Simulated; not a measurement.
# Cu started on a Cs site and a Cs vacancy in perovskite CsCaF3, 39 atoms, charge −1

How does the host give way around this defect, and what happens to the levels at the gap? The levels of theory are PBEsol, HSE06 and r²SCAN.

Method: density functional theory, PAW datasets, plane waves.

**1. The system as built**

39 atoms (6 Cs, 1 Cu, 8 Ca, 24 F); a = 8.989 Å, b = 8.989 Å, c = 8.989 Å, α = 90.00°, β = 90.00°, γ = 90.00°. All atoms were shaken off their sites by about 0.02 Å along each axis. Defect site 1: (0.500, 0.500, 0.500). Defect site 2: (0.000, 0.000, 0.000).

The runs, in order: (2) PBEsol relaxation at the single k point (¼, ¼, ¼), on 8 threads of Arm Neoverse-V1; (3) HSE06 single point at the single k point (¼, ¼, ¼), on 8 threads of Arm Neoverse-V1; (4) r²SCAN single point at the single k point (¼, ¼, ¼), on 8 threads of Arm Neoverse-V1.

**2. Relaxing the atoms with PBEsol**

Contents of in.yaml:

```yaml
crystal:
  lattice:
    - [8.988828, 0.000000, 0.000000]
    - [0.000000, 8.988828, 0.000000]
    - [0.000000, 0.000000, 8.988828]
  atoms:
    - { symbol: Cs, position: [0.002044, 0.996116, 0.497813] }
    - { symbol: Cs, position: [0.001972, 0.499773, 0.000122] }
    - { symbol: Cs, position: [0.998468, 0.498068, 0.497594] }
    - { symbol: Cs, position: [0.496670, 0.001861, 0.998312] }
    - { symbol: Cs, position: [0.504023, 0.999986, 0.499110] }
    - { symbol: Cs, position: [0.497227, 0.497994, 0.996421] }
    - { symbol: Cu, position: [0.500175, 0.498684, 0.499198] }
    - { symbol: Ca, position: [0.249381, 0.250643, 0.250111] }
    - { symbol: Ca, position: [0.248794, 0.247184, 0.747044] }
    - { symbol: Ca, position: [0.250815, 0.749239, 0.251668] }
    - { symbol: Ca, position: [0.246768, 0.748027, 0.750539] }
    - { symbol: Ca, position: [0.752349, 0.254384, 0.253155] }
    - { symbol: Ca, position: [0.748292, 0.250011, 0.749831] }
    - { symbol: Ca, position: [0.752243, 0.751282, 0.249797] }
    - { symbol: Ca, position: [0.749635, 0.750155, 0.748348] }
    - { symbol: F, position: [0.247699, 0.247558, 0.999102] }
    - { symbol: F, position: [0.250211, 0.249458, 0.501484] }
    - { symbol: F, position: [0.251229, 0.748921, 0.000425] }
    - { symbol: F, position: [0.250912, 0.750915, 0.500221] }
    - { symbol: F, position: [0.747978, 0.252463, 0.999129] }
    - { symbol: F, position: [0.747793, 0.250039, 0.498055] }
    - { symbol: F, position: [0.750964, 0.748773, 0.003715] }
    - { symbol: F, position: [0.756105, 0.750186, 0.500402] }
    - { symbol: F, position: [0.002289, 0.255193, 0.249521] }
    - { symbol: F, position: [0.999901, 0.249412, 0.751467] }
    - { symbol: F, position: [0.996651, 0.747607, 0.244901] }
    - { symbol: F, position: [0.997342, 0.753064, 0.749179] }
    - { symbol: F, position: [0.497274, 0.249202, 0.250540] }
    - { symbol: F, position: [0.500002, 0.247807, 0.750736] }
    - { symbol: F, position: [0.496816, 0.749057, 0.251368] }
    - { symbol: F, position: [0.500032, 0.749687, 0.752903] }
    - { symbol: F, position: [0.246539, 0.002129, 0.248789] }
    - { symbol: F, position: [0.253711, 0.999525, 0.752618] }
    - { symbol: F, position: [0.244348, 0.496520, 0.248909] }
    - { symbol: F, position: [0.249188, 0.498705, 0.747692] }
    - { symbol: F, position: [0.750172, 0.000829, 0.248133] }
    - { symbol: F, position: [0.749784, 0.998712, 0.749498] }
    - { symbol: F, position: [0.750644, 0.499244, 0.250588] }
    - { symbol: F, position: [0.755750, 0.500654, 0.753467] }
  symmetry: { detect: false }
kpoints:
  mp_grid: { grid: [1, 1, 1], shift: [0.25, 0.25, 0.25] }
hamiltonian:
  xc: pbesol
total_charge: -1
scf:
  occupations: { method: fermi_dirac, width: 0.01 }
relax:
  f_tol: 0.03
  max_steps: 80
  escape_saddle: false
  adjacent_minimum: "off"
output:
  forces: true
  eigenvalues: true
  populations: true
  charged_corrections: { epsilon: 8 }
```

The run is started by

```sh
$ dft run in.yaml --threads 8 --pin off --max-ram 13300MiB --runs-dir r --events-out ev --progress --plain
```

Output:

```text
Pseudopotentials: kind: paw
Functional definition: PBEsol
  exchange = pbesol_x
  correlation = pbesol_c
Crystal: 39 atoms, lattice volume = 726.289 Å³
Basis set: ecut = 420 eV, 14147 PW (Γ), exchange–correlation on 128×128×128 points (8 copies of the dense FFT grid, shifted against one another)
Bands: 200, of which v1, the nominal top of the filled ones, is band 161 counted from 1 (160 counted from 0)
Symmetry: 1 space group operations
k-points: 1
Non-local potential: Cs, projectors of the file, l = 0: 3, l = 1: 2, l = 2: 2, l = 3: 2
Non-local potential: Cu, projectors of the file, l = 0: 3, l = 1: 2, l = 2: 3, l = 3: 1
Non-local potential: Ca, projectors of the file, l = 0: 3, l = 1: 2, l = 2: 2
Non-local potential: F, projectors of the file, l = 0: 2, l = 1: 2, l = 2: 1
PAW form: soft (Blöchl's): semilocal exchange-correlation on the pseudo side does not see the compensation charge
PAW frozen core: Cs, regenerated for the run's functional, and the local potential with it (the file was generated under x = pbe(κ = 0.804, μ = 0.2195149727645171), c = pbe(β = 0.06672455060314922))
PAW frozen core: Cu, regenerated for the run's functional, and the local potential with it (the file was generated under x = pbe(κ = 0.804, μ = 0.2195149727645171), c = pbe(β = 0.06672455060314922))
PAW frozen core: Ca, regenerated for the run's functional, and the local potential with it (the file was generated under x = pbe(κ = 0.804, μ = 0.2195149727645171), c = pbe(β = 0.06672455060314922))
PAW frozen core: F, regenerated for the run's functional, and the local potential with it (the file was generated under x = pbe(κ = 0.804, μ = 0.2195149727645171), c = pbe(β = 0.06672455060314922))
PAW one-centre angular grid: Cs, 194 points (default); XC on 64 Gauss nodes
PAW one-centre angular grid: Cu, 590 points (default); XC on 64 Gauss nodes
PAW one-centre angular grid: Ca, 110 points (default); XC on 64 Gauss nodes
PAW one-centre angular grid: F, 110 points (default); XC on 64 Gauss nodes
Initial density: superposition of atomic densities (neutral atoms scaled as one to the charged cell's electrons: chi_scale 0, normalization atom), corrected by the library's trained network
Initial wavefunctions: pseudopotential atomic-orbital guess
Functional: x = pbesol(κ = 0.804, μ = 0.12345679012345678), c = pbesol(β = 0.046)
SCF iter   1: F=—  HF=-73721.450908 eV  |F-HF|=—  |Δ(HF+E_count)|=         —  Δρ=2.17e-2  dr2=2.21e0  ethr=1.77e-3  ⟨swp⟩=9.0  Hψ=963  notcnv=0  defer=4
preconditioner: auto → Resta (q_TF=auto, 2.382 Å⁻¹)  ε∞=3.2  [insulator: Δε(μ)=0.836 eV  Ē_g=15.999 eV  σ=0.010 eV  W_gap=1.00  n_scr=170 (ndim 8)  ℏωp=23.8 eV  f_vac=0.082  D(μ)=0.00/eV (n_scr^D=0)  ε∞_Penn≈3.2]
SCF iter   2: F=—  HF=-73720.922590 eV  |F-HF|=—  |Δ(HF+E_count)|=   5.28e-1  Δρ=7.53e-3  dr2=2.18e-1  ethr=6.87e-4  ⟨swp⟩=3.0  Hψ=398  notcnv=0  defer=35
SCF iter   3: F=—  HF=-73720.834422 eV  |F-HF|=—  |Δ(HF+E_count)|=   8.82e-2  Δρ=2.50e-3  dr2=5.92e-2  ethr=6.76e-5  ⟨swp⟩=3.0  Hψ=398  notcnv=0  defer=35
SCF iter   4: F=—  HF=-73720.823888 eV  |F-HF|=—  |Δ(HF+E_count)|=   1.05e-2  Δρ=1.24e-3  dr2=1.45e-2  ethr=1.84e-5  ⟨swp⟩=3.0  Hψ=398  notcnv=0  defer=35
SCF iter   5: F=—  HF=-73720.819644 eV  |F-HF|=—  |Δ(HF+E_count)|=   4.24e-3  Δρ=5.36e-4  dr2=2.04e-3  ethr=4.51e-6  ⟨swp⟩=3.0  Hψ=333  notcnv=0  defer=35
SCF iter   6: F=—  HF=-73720.819999 eV  |F-HF|=—  |Δ(HF+E_count)|=   3.55e-4  Δρ=1.58e-4  dr2=1.29e-4  ethr=6.32e-7  ⟨swp⟩=2.0  Hψ=330  notcnv=0  defer=35
SCF iter   7: F=—  HF=-73720.819988 eV  |F-HF|=—  |Δ(HF+E_count)|=   1.12e-5  Δρ=7.37e-5  dr2=3.07e-5  ethr=4.02e-8  ⟨swp⟩=2.0  Hψ=311  notcnv=0  defer=35
SCF iter   8: F=-73720.819990 eV  HF=-73720.819991 eV  |F-HF|=1.86e-6  |Δ(HF+E_count)|=   3.17e-6  Δρ=2.50e-5  dr2=5.03e-6  ethr=6.99e-9  ⟨swp⟩=13.0  Hψ=1125  notcnv=0
SCF 1 converged in 8 iterations: F = -73720.819990 eV  dr2 = 5.03e-6
relax step   1: F+E_penalty+E_count = -73720.81998953 eV  Δ(F+E_penalty+E_count) = +0.000e0 eV  max|allowed force component| = 7.969e-1 eV/Å  Δτ_max = 0.0000 Å  (8 SCF iters, dr2 threshold 2.25e-5 eV, accepted)
Initial density: handed on by an earlier stage of this run
Initial wavefunctions: those handed on with the density
iter 1 solved again at ethr=5.73e-4 eV; its pass at ethr=3.10e-3 eV (dr2=1.85e0 eV) is discarded
SCF iter   1: F=—  HF=-73722.165136 eV  |F-HF|=—  |Δ(HF+E_count)|=         —  Δρ=2.10e-2  dr2=1.87e0  ethr=5.73e-4  ⟨swp⟩=1.0  Hψ=793  notcnv=0  defer=27
preconditioner: auto → Resta (q_TF=auto, 2.382 Å⁻¹)  ε∞=3.2  [insulator: Δε(μ)=1.931 eV  Ē_g=16.100 eV  σ=0.010 eV  W_gap=1.00  n_scr=170 (ndim 8)  ℏωp=23.8 eV  f_vac=0.081  D(μ)=0.00/eV (n_scr^D=0)  ε∞_Penn≈3.2]
SCF iter   2: F=—  HF=-73721.530836 eV  |F-HF|=—  |Δ(HF+E_count)|=   6.34e-1  Δρ=8.84e-3  dr2=3.14e-1  ethr=5.73e-4  ⟨swp⟩=2.0  Hψ=290  notcnv=0  defer=27
SCF iter   3: F=—  HF=-73721.427548 eV  |F-HF|=—  |Δ(HF+E_count)|=   1.03e-1  Δρ=3.20e-3  dr2=3.45e-2  ethr=9.76e-5  ⟨swp⟩=3.0  Hψ=316  notcnv=0  defer=34
SCF iter   4: F=—  HF=-73721.417019 eV  |F-HF|=—  |Δ(HF+E_count)|=   1.05e-2  Δρ=9.39e-4  dr2=1.74e-3  ethr=1.07e-5  ⟨swp⟩=2.0  Hψ=320  notcnv=0  defer=34
SCF iter   5: F=—  HF=-73721.417702 eV  |F-HF|=—  |Δ(HF+E_count)|=   6.83e-4  Δρ=5.87e-4  dr2=1.30e-3  ethr=5.39e-7  ⟨swp⟩=2.0  Hψ=332  notcnv=0  defer=34
SCF iter   6: F=—  HF=-73721.417221 eV  |F-HF|=—  |Δ(HF+E_count)|=   4.81e-4  Δρ=9.25e-5  dr2=6.50e-5  ethr=4.05e-7  ⟨swp⟩=2.0  Hψ=396  notcnv=0  defer=34
SCF iter   7: F=-73721.417220 eV  HF=-73721.417221 eV  |F-HF|=6.71e-7  |Δ(HF+E_count)|=   7.36e-7  Δρ=2.66e-5  dr2=9.44e-6  ethr=1.23e-8  ⟨swp⟩=11.0  Hψ=876  notcnv=0
SCF 2 converged in 7 iterations: F = -73721.417220 eV  dr2 = 9.44e-6
relax step   2: F+E_penalty+E_count = -73721.41721991 eV  Δ(F+E_penalty+E_count) = -5.972e-1 eV  max|allowed force component| = 2.915e-1 eV/Å  Δτ_max = 0.1937 Å  (7 SCF iters, dr2 threshold 3.97e-5 eV, accepted)
[... from here the SCF cycle lines were not kept, up to the last twenty ...]
preconditioner: auto → Resta (q_TF=auto, 2.382 Å⁻¹)  ε∞=3.2  [insulator: Δε(μ)=1.922 eV  Ē_g=16.177 eV  σ=0.010 eV  W_gap=1.00  n_scr=170 (ndim 8)  ℏωp=23.8 eV  f_vac=0.083  D(μ)=0.00/eV (n_scr^D=0)  ε∞_Penn≈3.2]
relax step   3: F+E_penalty+E_count = -73721.46657149 eV  Δ(F+E_penalty+E_count) = -4.935e-2 eV  max|allowed force component| = 1.365e-1 eV/Å  Δτ_max = 0.0438 Å  (7 SCF iters, dr2 threshold 5.31e-6 eV, accepted)
[... from here on, the SCF cycles and remarks between the steps are left out ...]
relax step   4: F+E_penalty+E_count = -73721.53272673 eV  Δ(F+E_penalty+E_count) = -6.616e-2 eV  max|allowed force component| = 2.856e-1 eV/Å  Δτ_max = 0.1952 Å  (8 SCF iters, dr2 threshold 2.49e-6 eV, accepted)
relax step   5: F+E_penalty+E_count = -73721.67906898 eV  Δ(F+E_penalty+E_count) = -1.463e-1 eV  max|allowed force component| = 4.864e-1 eV/Å  Δτ_max = 0.1935 Å  (7 SCF iters, dr2 threshold 1.79e-5 eV, accepted)
relax step   6: F+E_penalty+E_count = -73721.89514746 eV  Δ(F+E_penalty+E_count) = -2.161e-1 eV  max|allowed force component| = 6.012e-1 eV/Å  Δτ_max = 0.1928 Å  (6 SCF iters, dr2 threshold 1.00e-4 eV, accepted)
relax step   7: F+E_penalty+E_count = -73722.15020458 eV  Δ(F+E_penalty+E_count) = -2.551e-1 eV  max|allowed force component| = 3.872e-1 eV/Å  Δτ_max = 0.1921 Å  (6 SCF iters, dr2 threshold 1.00e-4 eV, accepted)
relax step   8: F+E_penalty+E_count = -73722.26954085 eV  Δ(F+E_penalty+E_count) = -1.193e-1 eV  max|allowed force component| = 5.981e-1 eV/Å  Δτ_max = 0.1953 Å  (6 SCF iters, dr2 threshold 6.22e-5 eV, accepted)
relax step   9: F+E_penalty+E_count = -73722.39609225 eV  Δ(F+E_penalty+E_count) = -1.266e-1 eV  max|allowed force component| = 3.619e-1 eV/Å  Δτ_max = 0.2000 Å  (7 SCF iters, dr2 threshold 1.00e-4 eV, accepted)
relax step  10: F+E_penalty+E_count = -73722.45181136 eV  Δ(F+E_penalty+E_count) = -5.572e-2 eV  max|allowed force component| = 2.498e-2 eV/Å  Δτ_max = 0.1647 Å  (6 SCF iters, dr2 threshold 4.79e-5 eV, accepted)
iter 1 solved again at ethr=8.69e-9 eV; its pass at ethr=3.10e-3 eV (dr2=2.80e-5 eV) is discarded
SCF iter   1: F=—  HF=-73722.454286 eV  |F-HF|=—  |Δ(HF+E_count)|=         —  Δρ=4.81e-5  dr2=2.80e-5  ethr=8.69e-9  ⟨swp⟩=1.0  Hψ=468  notcnv=0
preconditioner: auto → Resta (q_TF=auto, 2.382 Å⁻¹)  ε∞=3.1  [insulator: Δε(μ)=1.976 eV  Ē_g=16.282 eV  σ=0.010 eV  W_gap=1.00  n_scr=170 (ndim 8)  ℏωp=23.8 eV  f_vac=0.104  D(μ)=0.00/eV (n_scr^D=0)  ε∞_Penn≈3.1]
SCF iter   2: F=—  HF=-73722.451809 eV  |F-HF|=—  |Δ(HF+E_count)|=   2.48e-3  Δρ=3.01e-5  dr2=1.23e-5  ethr=8.69e-9  ⟨swp⟩=2.0  Hψ=323  notcnv=0
SCF iter   3: F=—  HF=-73722.451819 eV  |F-HF|=—  |Δ(HF+E_count)|=   9.61e-6  Δρ=3.88e-5  dr2=7.31e-6  ethr=3.81e-9  ⟨swp⟩=2.0  Hψ=327  notcnv=0
SCF iter   4: F=—  HF=-73722.451818 eV  |F-HF|=—  |Δ(HF+E_count)|=   2.21e-7  Δρ=1.50e-5  dr2=1.08e-6  ethr=2.27e-9  ⟨swp⟩=2.0  Hψ=327  notcnv=0
SCF iter   5: F=—  HF=-73722.451819 eV  |F-HF|=—  |Δ(HF+E_count)|=   5.61e-8  Δρ=5.22e-6  dr2=1.87e-7  ethr=3.36e-10  ⟨swp⟩=2.0  Hψ=327  notcnv=0
SCF iter   6: F=-73722.451819 eV  HF=-73722.451819 eV  |F-HF|=4.66e-8  |Δ(HF+E_count)|=   1.60e-7  Δρ=2.47e-6  dr2=4.64e-8  ethr=3.11e-11  ⟨swp⟩=7.0  Hψ=775  notcnv=0
SCF 11 converged in 6 iterations: F = -73722.451819 eV  dr2 = 4.64e-8
relax step  11: F+E_penalty+E_count = -73722.45181871 eV  Δ(F+E_penalty+E_count) = -7.342e-6 eV  max|allowed force component| = 2.594e-2 eV/Å  Δτ_max = 0.0000 Å  (6 SCF iters, accepted)
SCF converged after 6 iterations
Free energy (F): -73722.451819 eV
Harris-Foulkes:  -73722.451819 eV  (|F-HF|=4.66e-8)
Internal energy: -73722.451819 eV  (E = F + TS)
E sigma→0 (E₀):  -73722.451819 eV
Fermi energy:    6.030141 eV
--- Per-component energies (eV) ---
  E_band       = -2727.663368
  E_kinetic    = 8358.053746
  E_local      = -31141.499420  (includes V_loc(G=0)·N_el)
  E_nonlocal   = 2895.943271
  E_hartree    = 12290.806369
  E_xc         = -4121.668653
  E_vxc        = -4698.019713  (∫ρ·V_xc dr)
  E_paw        = -42894.409457  (= ΣΔE_a)
  E_vpaw       = -2723.810773  (= ΣTr[D̂ρ^β])
  E_aug_tail   = 0.048927  (compensation charges beyond the density's cutoff)
  E_ewald      = -19112.766742
  E_core_change = 3.040140  (= ΣΔE_core)
  E_smearing   = -0.000000  (= −TS)
  E_closure    = -0.000000  (closes the sum)
  E_deformation_potential = -13.265419  (in the stress; not in F)
  Σ components = -73722.451819   (vs F -73722.451819, Δ=0.00e0)
--- Forces (eV/Å), atoms counted from 1 ---
  atom   1  Cs     0.00002247    -0.00093055     0.00094453
  atom   2  Cs     0.00471540    -0.00149314    -0.00269190
  atom   3  Cs     0.01115004    -0.00862412    -0.00497765
  atom   4  Cs    -0.00421433     0.00302587    -0.00073706
  atom   5  Cs    -0.01269816     0.01851862    -0.00686776
  atom   6  Cs    -0.00544676    -0.00232234     0.02594079
  atom   7  Cu    -0.00172952     0.00949537     0.00893410
  atom   8  Ca    -0.01515180    -0.01989092    -0.01082677
  atom   9  Ca    -0.00449747    -0.00176811     0.01251898
  atom  10  Ca    -0.00424203     0.00594210    -0.00335463
  atom  11  Ca     0.00215051     0.00139579    -0.00052163
  atom  12  Ca    -0.00015473     0.00050058    -0.00153902
  atom  13  Ca     0.00265778    -0.00112082    -0.00024649
  atom  14  Ca     0.00083848    -0.00094189    -0.00145454
  atom  15  Ca    -0.00159042     0.00400139     0.00432403
  atom  16  F     -0.00333118     0.00143965    -0.00670352
  atom  17  F      0.00346820    -0.00602511    -0.00581053
  atom  18  F     -0.00195148     0.00188132     0.00099932
  atom  19  F     -0.00116829    -0.00473363    -0.00249392
  atom  20  F      0.00359554    -0.00206797    -0.00099425
  atom  21  F     -0.00037434    -0.00376301    -0.00193118
  atom  22  F      0.00501779     0.00462247    -0.00035668
  atom  23  F     -0.00013399    -0.00123586    -0.00065126
  atom  24  F     -0.00210062     0.00451062     0.00394595
  atom  25  F     -0.00131373     0.00019738    -0.00046618
  atom  26  F     -0.00076202    -0.00269588    -0.00186778
  atom  27  F     -0.00497450     0.00270349     0.00293248
  atom  28  F      0.01049255     0.00540049     0.00424835
  atom  29  F      0.00230244    -0.00327160    -0.00163403
  atom  30  F      0.00376699    -0.00330975    -0.00409799
  atom  31  F      0.00605450    -0.00171716    -0.00114601
  atom  32  F     -0.00089568    -0.00061454     0.00414552
  atom  33  F      0.00046466     0.00158072     0.00283142
  atom  34  F      0.01207096     0.00263794    -0.00251964
  atom  35  F     -0.00117765    -0.00315788    -0.00399174
  atom  36  F      0.00135949     0.00088103    -0.00322636
  atom  37  F      0.00186261     0.00041637     0.00373908
  atom  38  F     -0.00220696     0.00034561    -0.00438124
  atom  39  F     -0.00177574     0.00026083     0.00006546
  max |Σ_I F_I| component: 9.90e-5 eV/Å
--- Charged-cell corrections in eV (Makov–Payne, q = -1.000 e, ε = 8.000) ---
  F (periodic)     = -73722.451819  (uncorrected; the corrections below are reported, never added to it)
  E_corr1          = +0.284075  (monopole, q²α_M/2εL)
  F Makov-Payne    = -73722.167743  (F + E_corr1; no measured alignment; for a localised charge, not one spread in a band: unchecked)
--- Band table (eV) ---
  k-point 0: bands = [... 149 lower levels ..., "1.7454", "1.7826", "1.7844", "1.8037", "1.8754", "1.8814", "1.8834", "4.5205", "4.6740", "4.6858", "5.0344", "5.0400", "7.0158", "9.4728", "10.2168", "10.2440", "10.3258", "10.5017", "10.5084", "10.5584", "10.6781", "10.6817", "10.7334", "10.7373", ... 27 higher levels ...]
--- Relaxed structure (11 steps of the walk, 11 accepted, 0 SCFs on fresh bases) ---
  F+E_penalty+E_count = -73722.45181871 eV   max|allowed force component| = 2.594e-2 eV/Å
  atoms:
    - { symbol: Cs, position: [-0.002953884222201359, 0.9970037476559923, 0.5076992301292492] }
    - { symbol: Cs, position: [-0.0029097657798963852, 0.5075761077261534, -0.0023685581054166387] }
    - { symbol: Cs, position: [0.9937526403472569, 0.5055227526366033, 0.5055655504169089] }
    - { symbol: Cs, position: [0.5075533221977808, -0.0026828567396853247, 0.9977534605902034] }
[... 2 atoms left out ...]
    - { symbol: Cu, position: [0.42567815650232493, 0.42044641081607026, 0.4143868824481119] }
    - { symbol: Ca, position: [0.23935905223112333, 0.23939941653402336, 0.2392801032832779] }
[... 7 atoms left out ...]
    - { symbol: F, position: [0.26049849651927776, 0.2610273870894914, 0.999651278082479] }
    - { symbol: F, position: [0.27041173347317693, 0.2701509239134409, 0.4961024751144754] }
[... 6 atoms left out ...]
    - { symbol: F, position: [2.862785466484398e-5, 0.2611937089652825, 0.26266484535161305] }
[... 3 atoms left out ...]
    - { symbol: F, position: [0.49706940461144433, 0.2639366272793042, 0.2626979418539529] }
[... 3 atoms left out ...]
    - { symbol: F, position: [0.2609398285325766, -8.705809839652329e-5, 0.2623500620472503] }
[... 1 atom left out ...]
    - { symbol: F, position: [0.2666156378564142, 0.4966256943039679, 0.26586883784172394] }
[... 5 atoms left out; the next input holds them all, rounded ...]
--- Löwdin populations: 39 sites ---
  site symbol       q [e]
     0     Cs      8.1084
     1     Cs      8.1087
     2     Cs      8.1190
     3     Cs      8.1089
     4     Cs      8.1191
     5     Cs      8.1193
     6     Cu     18.2719
     7     Ca      8.2482
     8     Ca      8.2508
     9     Ca      8.2510
    10     Ca      8.2529
    11     Ca      8.2511
    12     Ca      8.2530
    13     Ca      8.2531
    14     Ca      8.2581
    15      F      7.7719
    16      F      7.7244
    17      F      7.7745
    18      F      7.7709
    19      F      7.7744
    20      F      7.7698
    21      F      7.7752
    22      F      7.7745
    23      F      7.7720
    24      F      7.7746
    25      F      7.7745
    26      F      7.7751
    27      F      7.7230
    28      F      7.7710
    29      F      7.7698
    30      F      7.7747
    31      F      7.7719
    32      F      7.7745
    33      F      7.7241
    34      F      7.7714
    35      F      7.7745
    36      F      7.7751
    37      F      7.7692
    38      F      7.7746
  spilling = 0.008139 (of n_electrons = 322.000000)
```

Run time: 57 s. Hardware: 8 threads of Arm Neoverse-V1, shared host; peak memory 1.2 GiB.

The walk:

| accepted step | energy change (eV) | largest force component (eV/Å) | SCF cycles |
| --- | --- | --- | --- |
| 1 | 0.000 | 0.797 | 8 |
| 2 | -0.597 | 0.291 | 7 |
| 3 | -0.647 | 0.136 | 7 |
| 4 | -0.713 | 0.286 | 8 |
| 5 | -0.859 | 0.486 | 7 |
| 6 | -1.075 | 0.601 | 6 |
| 7 | -1.330 | 0.387 | 6 |
| 8 | -1.450 | 0.598 | 6 |
| 9 | -1.576 | 0.362 | 7 |
| 10 | -1.632 | 0.025 | 6 |
| 11 | -1.632 | 0.026 | 6 |

Largest shifts, less the median shift:

| atom | shift (Å) | dx | dy | dz |
| --- | --- | --- | --- | --- |
| Cu7 | 1.261 | -0.682 | -0.720 | -0.779 |
| F17 | 0.248 | 0.169 | 0.169 | -0.065 |
| F34 | 0.232 | 0.188 | -0.016 | 0.136 |
| Ca8 | 0.193 | -0.103 | -0.118 | -0.114 |
| F25 | 0.175 | 0.018 | 0.060 | -0.163 |
| F33 | 0.169 | 0.027 | 0.020 | -0.165 |
| F26 | 0.163 | 0.039 | -0.119 | 0.104 |
| F32 | 0.161 | 0.117 | -0.037 | 0.105 |

The shell about the placed atom Cu7 (Å):

| atom | before (Å) | after (Å) | own shift (Å) |
| --- | --- | --- | --- |
| F28 | 3.166 | 2.062 | 0.172 |
| F34 | 3.217 | 2.073 | 0.252 |
| F17 | 3.173 | 2.077 | 0.264 |
| Ca8 | 3.882 | 2.816 | 0.167 |
| F38 | 3.172 | 3.357 | 0.017 |
| F30 | 3.167 | 3.402 | 0.051 |
| F21 | 3.154 | 3.403 | 0.047 |
| F19 | 3.188 | 3.493 | 0.055 |

Spacing of the frontier levels at the single k point (¼, ¼, ¼): 1.98 eV (5.040 to 7.016 eV).

(Part 1 of 3 ends here.)
